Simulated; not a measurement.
Write a Python script for the program's Python interface that makes a ladder of methods at one geometry of CH2F2OSi, SMILES FC1O[SiH]1F. Level of theory (for the species named): r2scan0, cc-pVDZ basis, multiplicity 1. The script varies functional: r2scan0, cam_b3lyp, r2scan, b3lyp, hse06, hf.

```xyz
7

F     0.9459   -1.4550    1.1742
C     0.1265   -0.2980    0.8734
O    -1.0697   -0.4953    0.0791
Si    0.1330    0.3590   -0.8256
F    -0.4723    1.8377   -0.9849
H     0.1017    0.3973    1.7128
H     0.2961   -0.4138   -2.0747
```

`ch2f2osi_methods.py`
```python
"""One geometry of CH2F2OSi, method by method."""

from pathlib import Path

import dft as az
import numpy as np

SETTINGS = {
    "basis_set": "cc-pVDZ",
}

GEOMETRY = """
F     0.94590   -1.45500    1.17420
C     0.12650   -0.29800    0.87340
O    -1.06970   -0.49530    0.07910
Si    0.13300    0.35900   -0.82560
F    -0.47230    1.83770   -0.98490
H     0.10170    0.39730    1.71280
H     0.29610   -0.41380   -2.07470
"""


def main() -> None:
    molecule = az.Crystal.molecule()
    for line in GEOMETRY.strip().splitlines():
        symbol, *xyz = line.split()
        molecule = molecule.atom(symbol, [float(v) for v in xyz])

    setup = (
        molecule.calculation()
        .basis(gaussian=SETTINGS["basis_set"])
    )

    print("functional    E (Ha)        dipole (D)   HOMO (eV)  LUMO (eV)")
    for name in ["r2scan0", "cam_b3lyp", "r2scan", "b3lyp", "hse06", "hf"]:
        rep = setup.functional(name).forces().orbitals().run(threads=1, runs_dir="runs").report
        lines = Path(rep["orbitals_path"]).read_text().splitlines()
        field_of = lambda key: [line.split("=")[1].strip() for line in lines if line.startswith(key)]
        orbitals = [(27.211386 * float(e), s, float(n)) for e, s, n in zip(field_of("Ene="), field_of("Spin="), field_of("Occup="))]
        homo = max(e for e, _, n in orbitals if n > 0.5)
        lumo = min(e for e, _, n in orbitals if n < 0.5)
        dipole = 4.803205 * np.linalg.norm(rep["charge_distribution"]["dipole_moment_e_ang"])
        print(f"{name:10s} {rep['free_energy_ev'] / 27.211386246:14.6f} {dipole:9.3f} {homo:11.3f} {lumo:10.3f}")


if __name__ == "__main__":
    main()
```

Output of `python ch2f2osi_methods.py`:
```text
functional    E (Ha)        dipole (D)   HOMO (eV)  LUMO (eV)
r2scan0       -603.509408     2.260      -8.053     -1.418
cam_b3lyp     -603.633538     2.292      -9.144     -0.419
r2scan        -603.562550     1.983      -6.739     -2.121
b3lyp         -603.738520     2.122      -7.564     -1.715
hse06         -603.269695     2.137      -7.430     -1.871
hf            -601.702410     2.942     -11.182      1.659
```

Notes:
- Total energies depend on the basis set; only differences at equal settings carry meaning.
- The geometry is a force-field or estimated start, not a minimum of this method, and the basis set is short of its limit. A lower total doesn't mark the better method: functionals have no common bound, and MP2 and coupled cluster aren't variational.
- b3lyp holds the VWN-RPA fit, as in Gaussian; the form of ORCA and Turbomole is b3lyp5.
- Levels such as HOMO and LUMO are orbital energies: with these approximate functionals they aren't the ionisation energy and electron affinity, and their gap isn't the fundamental gap.
- For Al to Cl the sets with a tight d function, cc-pV(X+d)Z, are usual.
- hse06 follows the composition of plane-wave codes, whose totals differ by tens of mHa, up to about 0.1 Ha, from the form usual in Gaussian-basis programs (wpbeh).
- It ran for 18 s on 1 thread of Arm Neoverse V2, with other jobs on the host, peak memory 0.25 GiB.
